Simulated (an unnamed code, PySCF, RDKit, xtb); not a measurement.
**Isomers of VN3H6S, a sample narrowed down**

Which of a sample of isomers of VN3H6S is the most stable in the gas at 298.15 K, and what are its properties? The sample is small against all isomers, and the most stable one of this formula need not be in it. One structure proposed beforehand is put among the starts (marked given), to see whether the search confirms or beats it.

The funnel: GFN2-xTB relaxations, single points with a density functional, relaxations at PBE0-D4/def2-SVP, harmonic vibrations (at GFN2-xTB), and a last energy at a higher level. All values are calculated.

1 further run of the same task is left out (set aside as unsound or not needed).

## (1) Drawing up candidates

Isomers were drawn by moving bonds and hydrogen atoms under normal valences; this is a sample, not all of them. O–O, O–halogen and N–halogen bonds and N–N–N chains are not drawn. That gives 1 candidate.

| label | SMILES | spin |
| --- | --- | --- |
| c723 | [NH2][V]([NH2])([NH2])=[S] | singlet |

Candidates are built by distance geometry, with a force field where one applies, in up to four conformers (letters a to d). 6 more come from a given structure, shaken or with two atoms exchanged.

## (2) Search with GFN2-xTB

All 8 starts are relaxed the same way. One of them, c679 (given structure shaken), in full:

Input file start.xyz:

```xyz
11
c679
N     -1.255131     0.690055    -0.067612
N     -0.215478    -0.713374     1.667296
N      0.965156    -0.846304    -1.226713
S      2.155580     2.024211     0.538972
V      0.614522     0.821149     0.385682
H     -1.579593     1.419326     0.234594
H     -1.731024     0.056490    -1.670215
H      0.435698    -1.127722     1.273729
H     -0.683444    -0.161360     2.603182
H      0.890141     0.187363    -1.842927
H      0.746213    -1.997987    -1.959999
```

The run is started by

```
$ xtb start.xyz --gfn 2 --opt
```

What it wrote, cut to the lines that bear on the results:

```text
* xtb version 6.7.1
[...]
          :  # basis functions                  38          :
[...]
          :  # electrons                        32          :
[...]
          :  Hamiltonian                  GFN2-xTB          :
[...]
          :  net charge                          0          :
          :  unpaired electrons                  0          :
[...]
   *** convergence criteria satisfied after 96 iterations ***
[...]
   *** GEOMETRY OPTIMIZATION CONVERGED AFTER 49 ITERATIONS ***
[...]
   *** convergence criteria satisfied after 3 iterations ***
[...]
         ::                     SUMMARY                     ::
         :::::::::::::::::::::::::::::::::::::::::::::::::::::
         :: total energy             -16.992077062959 Eh    ::
         :: gradient norm              0.000319018723 Eh/a0 ::
         :: HOMO-LUMO gap              2.185118300000 eV    ::
         ::.................................................::
         :: SCC energy               -17.156007788630 Eh    ::
         :: -> isotropic ES            0.043938732977 Eh    ::
         :: -> anisotropic ES          0.004951126113 Eh    ::
         :: -> anisotropic XC          0.004502596450 Eh    ::
         :: -> dispersion             -0.006976400857 Eh    ::
         :: repulsion energy           0.163930725671 Eh    ::
         :: add. restraining           0.000000000000 Eh    ::
         :: total charge              -0.000000000000 e     ::
         :::::::::::::::::::::::::::::::::::::::::::::::::::::
[...]
        16        2.0000           -0.3746716             -10.1953 (HOMO)
        17                         -0.2943700              -8.0102 (LUMO)
[...]
          | TOTAL ENERGY              -16.992077062959 Eh   |
          | GRADIENT NORM               0.000319018723 Eh/α |
          | HOMO-LUMO GAP               2.185118300000 eV   |
           -------------------------------------------------
[...]
```

## (3) What the search left

8 of the 8 relaxations converged; 4 ended on a minimum already found. 4 distinct structures remain:

| label | start | SMILES after | spin | energy (kcal/mol) |
| --- | --- | --- | --- | --- |
| c383 | altered | [NH2][V]([NH2])([NH2])=[S] | singlet | 0.0 |
| c958 | altered | [NH2][V]1([NH2])[NH2][S]1 ‡ | singlet | 20.1 |
| c698 | altered | [NH2][N]1([NH2])[S][VH2]1 ‡ | singlet | 31.4 |
| c782 | altered | [NH2][V]([NH2])([NH2])=[S] | triplet | 35.3 |

‡ marks the bonded skeleton alone, with all bonds drawn single: no Lewis structure was assigned that passes a check against the bond lengths.

GFN2-xTB has no spin polarisation, so it can't rank spin states and is rough for open shells.

## (4) Single points on the low minima

A choice of the minima (the low ones first, few conformers of a pattern, up to a cap) and the lowest that fell apart get a single point at r2SCAN-D4/def2-SVP on the tight-binding geometry, and one at HF/STO-3G for comparison. The lowest singlets are also tried as triplets at the same geometry (label ending in t). The first, c383:

Input file input.yaml:

```yaml
basis:
  gaussian: {orbitals: def2-SVP}
crystal:
  periodic: [false, false, false]
  atoms:
    - {symbol: "N", position_ang: [-1.392900, 0.565202, -0.484782]}
    - {symbol: "N", position_ang: [0.428639, -0.454894, 1.560576]}
    - {symbol: N, position_ang: [1.044854, -0.839679, -1.270325]}
    - {symbol: S, position_ang: [1.295767, 1.971602, -0.089536]}
    - {symbol: V, position_ang: [0.286613, 0.210030, -0.069181]}
    - {symbol: H, position_ang: [-1.767789, 1.474016, -0.746823]}
    - {symbol: H, position_ang: [-2.140380, -0.124711, -0.480221]}
    - {symbol: H, position_ang: [0.071459, -1.366176, 1.838681]}
    - {symbol: H, position_ang: [0.884897, -0.009453, 2.352770]}
    - {symbol: H, position_ang: [1.864972, -0.619290, -1.829779]}
    - {symbol: H, position_ang: [0.700707, -1.764694, -1.517444]}
hamiltonian: {xc: {name: r2SCAN}, dispersion: d4}
scf: {lower_state_search: off}
output: {orbitals: {seedname: orbitals}}
```

The run is started by

```
$ dft run input.yaml --threads 2 --pin off --max-ram 5220MiB --events-out events.jsonl --progress --plain --runs-dir runs
```

What it wrote, cut to the lines that bear on the results:

```text
Warning: RAYON_NUM_THREADS=2 ignored (pool sized by the plan → 2); use --threads N
Functional definition: r2SCAN
  name "r2SCAN"
[...]
1451 factors; their error is unknown
[...]
mean field -41080.07830148 eV, -1509.6650325021 hartree, gradient 2.9e-6 eV, S^2 0.000000; 0 other end points of the search recorded, 0 dependent functions left out
reference -41080.07832598 eV, -1509.6650334028 hartree; 33, 33 occupied and 88, 88 virtual orbitals, 1451 factors
Total energy: -41080.14689085 eV, -1509.6675531152 hartree
Checks for a lower state left out: stability, starts, cluster_reference, orbital_swaps, neighbouring_geometries, increment
```

Run time: 3.6 s. Hardware: 2 threads of Intel Xeon Platinum 8259CL at 2.50GHz (Skylake/Cascade Lake), shared host; peak memory 0.19 GiB.

Relative energies in kcal/mol, each column from its lowest structure that stays in one piece:

| label | SMILES | spin | GFN2-xTB | HF/STO-3G | r2SCAN-D4/def2-SVP |
| --- | --- | --- | --- | --- | --- |
| c383 | [NH2][V]([NH2])([NH2])=[S] | singlet | 0.0 | 5.1 | 0.0 |
| c782 | [NH2][V]([NH2])([NH2])=[S] | triplet | 35.3 | 0.0 | 34.8 |
| c958t | [NH2][V]1([NH2])[NH2][S]1 ‡ | triplet | – | – | 56.6 |
| c958 | [NH2][V]1([NH2])[NH2][S]1 ‡ | singlet | 20.1 | 49.4 | 68.1 |
| c698t | [NH2][N]1([NH2])[S][VH2]1 ‡ | triplet | – | – | 159.2 |
| c698 | [NH2][N]1([NH2])[S][VH2]1 ‡ | singlet | 31.4 | 189.7 | 196.0 |

‡ marks the bonded skeleton alone, with all bonds drawn single: no Lewis structure was assigned that passes a check against the bond lengths.

## (5) Refinement at PBE0-D4/def2-SVP

3 candidates are relaxed at PBE0-D4/def2-SVP (chosen among the lowest in one piece, with other spins of them). The first, c383:

Input file input.yaml:

```yaml
basis:
  gaussian:
    orbitals: def2-SVP
crystal:
  periodic: [false, false, false]
  atoms:
    - {symbol: N, position_ang: [-1.392900, 0.565202, -0.484782]}
    - {symbol: N, position_ang: [0.428639, -0.454894, 1.560576]}
    - {symbol: "N", position_ang: [1.044854, -0.839679, -1.270325]}
    - {symbol: S, position_ang: [1.295767, 1.971602, -0.089536]}
    - {symbol: V, position_ang: [0.286613, 0.210030, -0.069181]}
    - {symbol: H, position_ang: [-1.767789, 1.474016, -0.746823]}
    - {symbol: H, position_ang: [-2.140380, -0.124711, -0.480221]}
    - {symbol: H, position_ang: [0.071459, -1.366176, 1.838681]}
    - {symbol: H, position_ang: [0.884897, -0.009453, 2.352770]}
    - {symbol: H, position_ang: [1.864972, -0.619290, -1.829779]}
    - {symbol: H, position_ang: [0.700707, -1.764694, -1.517444]}
scf:
  lower_state_search: off
relax:
  f_tol: 0.006
hamiltonian:
  xc: {name: PBE0}
  dispersion: d4
```

The run is started by

```
$ dft run input.yaml --threads 2 --pin off --max-ram 5220MiB --events-out events.jsonl --progress --plain --runs-dir runs
```

What it wrote, cut to the lines that bear on the results:

```text
Warning: RAYON_NUM_THREADS=2 ignored (pool sized by the plan → 2); use --threads N
[...]
Functional definition: PBE0
  name "PBE0"
[...]
1377 factors; integrals over basis functions are off by at most 3.5e-4 eV
[...]
mean field -41068.21151342 eV, -1509.2289360847 hartree, gradient 5.2e-6 eV, S^2 0.000000; 0 other end points of the search recorded, 0 dependent functions left out
[...]
Atom 7 at     0.545522    -1.471035     1.714517 Å, force    -0.000421     0.001951    -0.000347 eV/Å
Atom 8 at     0.542541     0.043471     2.435719 Å, force    -0.000160    -0.001049     0.000563 eV/Å
Atom 9 at     2.007964    -0.843591    -1.586942 Å, force     0.000007    -0.001340    -0.000912 eV/Å
Atom 10 at     0.478206    -1.475102    -1.860658 Å, force     0.000991     0.001652     0.001637 eV/Å
Dipole moment:    -0.344860    -0.602089     0.007153 e Å
Checks for a lower state left out: stability, starts, cluster_reference, orbital_swaps, neighbouring_geometries, increment
```

Wall time 58 s (2 threads of Intel Xeon Platinum 8259CL at 2.50GHz (Skylake/Cascade Lake), shared host); peak memory 0.32 GiB.

Energy change by step (eV): 0.0000, -0.1525, -0.2057, -0.2830, -0.3392, -0.3359, -0.3483, -0.3484, -0.3484.

After the run. Bond lengths: N1–V5 1.815 Å, N2–V5 1.815 Å, N3–V5 1.815 Å, S4–V5 2.009 Å, N1–H6 1.016 Å, N1–H7 1.017 Å, N2–H8 1.017 Å, N2–H9 1.016 Å, N3–H10 1.016 Å, N3–H11 1.017 Å. Some angles: N1–V5–N2 108.3°, N1–V5–N3 108.3°, N1–V5–S4 110.7°, N2–V5–N3 108.3°, N2–V5–S4 110.6°, N3–V5–S4 110.7°, V5–N1–H6 123.9°, V5–N1–H7 121.5°, V5–N2–H8 121.5°, V5–N2–H9 123.9°.

## (6) After refinement

| label | spin | r2SCAN-D4/def2-SVP (kcal/mol) | PBE0-D4/def2-SVP, relaxed (kcal/mol) | time |
| --- | --- | --- | --- | --- |
| c383 | singlet | 0.0 | 0.0 | 58 s |
| c958t | triplet | 56.6 | 18.8 | 4.1 min |
| c782 | triplet | 34.8 | 27.0 | 2.3 min |

c383: Bond lengths: N1–V5 1.815 Å, N2–V5 1.815 Å, N3–V5 1.815 Å, S4–V5 2.009 Å, N1–H6 1.016 Å, N1–H7 1.017 Å, N2–H8 1.017 Å, N2–H9 1.016 Å, N3–H10 1.016 Å, N3–H11 1.017 Å. Some angles: N1–V5–N2 108.3°, N1–V5–N3 108.3°, N1–V5–S4 110.7°, N2–V5–N3 108.3°, N2–V5–S4 110.6°, N3–V5–S4 110.7°, V5–N1–H6 123.9°, V5–N1–H7 121.5°, V5–N2–H8 121.5°, V5–N2–H9 123.9°.

c958t: Bond lengths: N1–S4 1.777 Å, N1–V5 2.079 Å, N2–V5 1.863 Å, N3–V5 1.863 Å, S4–V5 2.327 Å, N1–H6 1.020 Å, N1–H7 1.020 Å, N2–H8 1.018 Å, N2–H9 1.019 Å, N3–H10 1.019 Å, N3–H11 1.018 Å. Some angles: N1–S4–V5 59.1°, S4–N1–V5 73.8°, N1–V5–N2 106.4°, N1–V5–N3 106.4°, N1–V5–S4 47.2°, N2–V5–N3 120.2°, N2–V5–S4 119.6°, N3–V5–S4 119.5°, S4–N1–H6 112.9°, S4–N1–H7 112.9°.

c782: Bond lengths: N1–V5 1.815 Å, N2–V5 1.823 Å, N3–V5 1.822 Å, S4–V5 2.241 Å, N1–H6 1.018 Å, N1–H7 1.017 Å, N2–H8 1.018 Å, N2–H9 1.017 Å, N3–H10 1.017 Å, N3–H11 1.018 Å. Some angles: N1–V5–N2 107.3°, N1–V5–N3 107.2°, N1–V5–S4 112.2°, N2–V5–N3 117.8°, N2–V5–S4 106.1°, N3–V5–S4 106.3°, V5–N1–H6 121.2°, V5–N1–H7 127.5°, V5–N2–H8 125.2°, V5–N2–H9 124.1°.

## (7) Vibrations and thermal terms

The lowest few in one piece go on as finalists. In this search the thermal terms come from GFN2-xTB at its own nearest minimum. The first, c383:

Input file start.xyz:

```xyz
11
c383
N     -1.419015     0.516930    -0.532970
N      0.364092    -0.479527     1.583046
N      1.053809    -0.908245    -1.243684
S      1.316385     2.008075    -0.091605
V      0.317741     0.265033    -0.071207
H     -1.755334     1.318821    -1.058583
H     -2.175072     0.067125    -0.023699
H      0.545522    -1.471035     1.714517
H      0.542541     0.043471     2.435719
H      2.007964    -0.843591    -1.586942
H      0.478206    -1.475102    -1.860658
```

The run is started by

```
$ xtb start.xyz --gfn 2 --ohess tight
```

What it wrote, cut to the lines that bear on the results:

```text
[...]
         ::                     SUMMARY                     ::
         :::::::::::::::::::::::::::::::::::::::::::::::::::::
         :: total energy             -16.992075927297 Eh    ::
         :: gradient norm              0.000113675880 Eh/a0 ::
         :: HOMO-LUMO gap              2.189402988699 eV    ::
         ::.................................................::
         :: SCC energy               -17.155983537946 Eh    ::
         :: -> isotropic ES            0.043932511764 Eh    ::
         :: -> anisotropic ES          0.004957968660 Eh    ::
         :: -> anisotropic XC          0.004508387393 Eh    ::
         :: -> dispersion             -0.006976353878 Eh    ::
         :: repulsion energy           0.163907610649 Eh    ::
         :: add. restraining           0.000000000000 Eh    ::
         :: total charge              -0.000000000000 e     ::
         :::::::::::::::::::::::::::::::::::::::::::::::::::::
[...]
          | TOTAL ENERGY              -16.992075927283 Eh   |
          | TOTAL ENTHALPY            -16.910139948627 Eh   |
          | TOTAL FREE ENERGY         -16.953277233482 Eh   |
          | GRADIENT NORM               0.000113573890 Eh/α |
[...]
```

## (8) Thermal terms of the finalists

As xtb prints them, at 298.15 K, with its own treatment of low modes:

| label | SMILES | spin | lowest mode (cm⁻¹) | zero-point (kcal/mol) | G − E (kcal/mol) |
| --- | --- | --- | --- | --- | --- |
| c383 | [NH2][V]([NH2])([NH2])=[S] | singlet | 73 | 44.8 | 24.3 |
| c958t | [NH2][V]1([NH2])[NH2][S]1 ‡ | triplet | 63 | 45.4 | 24.0 |
| c782 | [NH2][V]([NH2])([NH2])=[S] | triplet | 88 | 44.2 | 22.9 |

‡ marks the bonded skeleton alone, with all bonds drawn single: no Lewis structure was assigned that passes a check against the bond lengths.

## (9) Last filter: a higher level

Each finalist gets a single point at CCSD(T)/def2-SVP + MP2/def2-TZVPP - MP2/def2-SVP.

c383, CCSD(T)/def2-SVP:

Input file input.yaml:

```yaml
crystal:
  periodic: [false, false, false]
  atoms:
    - {symbol: "N", position_ang: [-1.419015, 0.516930, -0.532970]}
    - {symbol: N, position_ang: [0.364092, -0.479527, 1.583046]}
    - {symbol: N, position_ang: [1.053809, -0.908245, -1.243684]}
    - {symbol: S, position_ang: [1.316385, 2.008075, -0.091605]}
    - {symbol: V, position_ang: [0.317741, 0.265033, -0.071207]}
    - {symbol: H, position_ang: [-1.755334, 1.318821, -1.058583]}
    - {symbol: H, position_ang: [-2.175072, 0.067125, -0.023699]}
    - {symbol: H, position_ang: [0.545522, -1.471035, 1.714517]}
    - {symbol: H, position_ang: [0.542541, 0.043471, 2.435719]}
    - {symbol: H, position_ang: [2.007964, -0.843591, -1.586942]}
    - {symbol: H, position_ang: [0.478206, -1.475102, -1.860658]}
basis:
  gaussian: {orbitals: def2-SVP}
correlation: {method: ccsd_t, frozen_orbitals: {"N": 1, H: 0, S: 5, V: 5}}
```

The run is started by

```
$ dft run input.yaml --threads 2 --pin off --max-ram 5220MiB --events-out events.jsonl --progress --plain --runs-dir runs
```

What it wrote, cut to the lines that bear on the results:

```text
Warning: RAYON_NUM_THREADS=2 ignored (pool sized by the plan → 2); use --threads N
Functional definition: HF
  name "HF"
[...]
1249 factors; integrals over basis functions are off by at most 1.1e-3 eV
[...]
mean field -41002.41696719 eV, -1506.8110311078 hartree, gradient 2.9e-6 eV, S^2 0.000000; 0 other end points of the search recorded, 0 dependent functions left out; unrestricted orbitals would lower it
13 core orbitals not correlated: weight in the atoms' cores, before any rotation towards them, 1.000 or more for the frozen orbitals, at most 0.000 for the correlated occupied ones
reference -41002.41696719 eV, -1506.8110311078 hartree; 20, 20 occupied and 88, 88 virtual orbitals, 1249 factors
second order -31.45653434 eV of doubles, -0.00000000 eV of singles
cycle   1  -26.25574465 eV  change     5.2e0 eV  update   5.1e-1
[...]
cycle  15  -29.98358192 eV  change    3.3e-5 eV  update   3.9e-5
perturbative correction -2.20106124 eV, -0.0808875085 hartree
Total energy: -41034.60161034 eV, -1507.9937949282 hartree
```

Run time: 34 s. Hardware: 2 threads of Intel Xeon Platinum 8259CL at 2.50GHz (Skylake/Cascade Lake), shared host; peak memory 0.75 GiB.

## (10) c383 at MP2/def2-TZVPP

Input file input.yaml:

```yaml
crystal:
  periodic: [false, false, false]
  atoms:
    - {symbol: N, position_ang: [-1.419015, 0.516930, -0.532970]}
    - {symbol: "N", position_ang: [0.364092, -0.479527, 1.583046]}
    - {symbol: "N", position_ang: [1.053809, -0.908245, -1.243684]}
    - {symbol: S, position_ang: [1.316385, 2.008075, -0.091605]}
    - {symbol: V, position_ang: [0.317741, 0.265033, -0.071207]}
    - {symbol: H, position_ang: [-1.755334, 1.318821, -1.058583]}
    - {symbol: H, position_ang: [-2.175072, 0.067125, -0.023699]}
    - {symbol: H, position_ang: [0.545522, -1.471035, 1.714517]}
    - {symbol: H, position_ang: [0.542541, 0.043471, 2.435719]}
    - {symbol: H, position_ang: [2.007964, -0.843591, -1.586942]}
    - {symbol: H, position_ang: [0.478206, -1.475102, -1.860658]}
basis:
  gaussian: {orbitals: def2-TZVPP}
correlation: {method: mp2, frozen_orbitals: {"N": 1, H: 0, S: 5, V: 5}}
```

The run is started by

```
$ dft run input.yaml --threads 2 --pin off --max-ram 5220MiB --events-out events.jsonl --progress --plain --runs-dir runs
```

What it wrote, cut to the lines that bear on the results:

```text
Warning: RAYON_NUM_THREADS=2 ignored (pool sized by the plan → 2); use --threads N
[... 2 set-up lines as earlier in the session ...]
[...]
1733 factors; integrals over basis functions are off by at most 1.1e-3 eV
[...]
mean field -41015.69491841 eV, -1507.2989868149 hartree, gradient 3.0e-6 eV, S^2 0.000000; 0 other end points of the search recorded, 0 dependent functions left out; unrestricted orbitals would lower it
13 core orbitals not correlated: weight in the atoms' cores, before any rotation towards them, 1.000 or more for the frozen orbitals, at most 0.000 for the correlated occupied ones
reference -41015.69491841 eV, -1507.2989868149 hartree; 20, 20 occupied and 250, 250 virtual orbitals, 1733 factors
second order -40.84254991 eV of doubles, -0.00000000 eV of singles
Total energy: -41056.53746832 eV, -1508.7999228400 hartree
```

It took 35 s on 2 threads of Intel Xeon Platinum 8259CL at 2.50GHz (Skylake/Cascade Lake), shared host; peak memory 0.9 GiB.

## (11) c958t at CCSD(T)/def2-SVP

Input file input.yaml:

```yaml
basis:
  gaussian:
    orbitals: def2-SVP
crystal:
  periodic: [false, false, false]
  atoms:
    - {symbol: "N", position_ang: [-1.572522, 0.036793, -0.611428]}
    - {symbol: N, position_ang: [0.385998, -0.506311, 1.808316]}
    - {symbol: N, position_ang: [1.538094, 0.275361, -1.106923]}
    - {symbol: S, position_ang: [-1.638860, 1.758470, -0.175124]}
    - {symbol: V, position_ang: [0.268866, 0.492342, 0.239736]}
    - {symbol: H, position_ang: [-1.665990, -0.121846, -1.614757]}
    - {symbol: H, position_ang: [-2.261680, -0.525641, -0.112123]}
    - {symbol: H, position_ang: [0.019282, -1.444747, 1.951305]}
    - {symbol: H, position_ang: [1.006963, -0.292670, 2.587974]}
    - {symbol: H, position_ang: [2.464207, 0.701323, -1.106201]}
    - {symbol: H, position_ang: [1.521043, -0.429973, -1.840274]}
magnetization:
  spin_polarized: true
  initial_magnetization: 2
scf:
  omitted_lower_state_checks: [cluster_reference]
correlation:
  method: ccsd_t
  frozen_orbitals: {"N": 1, H: 0, S: 5, V: 5}
```

The run is started by

```
$ dft run input.yaml --threads 2 --pin off --max-ram 5220MiB --events-out events.jsonl --progress --plain --runs-dir runs
```

What it wrote, cut to the lines that bear on the results:

```text
Warning: RAYON_NUM_THREADS=2 ignored (pool sized by the plan → 2); use --threads N
[... 2 set-up lines as earlier in the session ...]
[...]
1252 factors; integrals over basis functions are off by at most 1.2e-3 eV
[...]
mean field -41005.96759435 eV, -1506.9415142492 hartree, gradient 2.8e-6 eV, S^2 2.024075; 7 other end points of the search recorded, 0 dependent functions left out
13 core orbitals not correlated: weight in the atoms' cores, before any rotation towards them, 1.000 or more for the frozen orbitals, at most 0.000 for the correlated occupied ones
reference -41005.96759435 eV, -1506.9415142492 hartree; 21, 19 occupied and 87, 89 virtual orbitals, 1252 factors
second order -24.79228804 eV of doubles, -0.00000000 eV of singles
cycle   1  -25.34477453 eV  change   -5.5e-1 eV  update   1.6e-1
[...]
cycle  19  -26.40660047 eV  change    4.5e-6 eV  update   4.5e-5
perturbative correction -0.97578904 eV, -0.0358595860 hartree
Total energy: -41033.34998386 eV, -1507.9477985033 hartree
Checks for a lower state left out: cluster_reference
```

Run time: 1.9 min. Hardware: 2 threads of Intel Xeon Platinum 8259CL at 2.50GHz (Skylake/Cascade Lake), shared host; peak memory 1.8 GiB.

For c383 the log finds that unrestricted Hartree-Fock orbitals lie lower, a sign to watch the closed-shell reference there.

(Continued in part 2 of 2.)
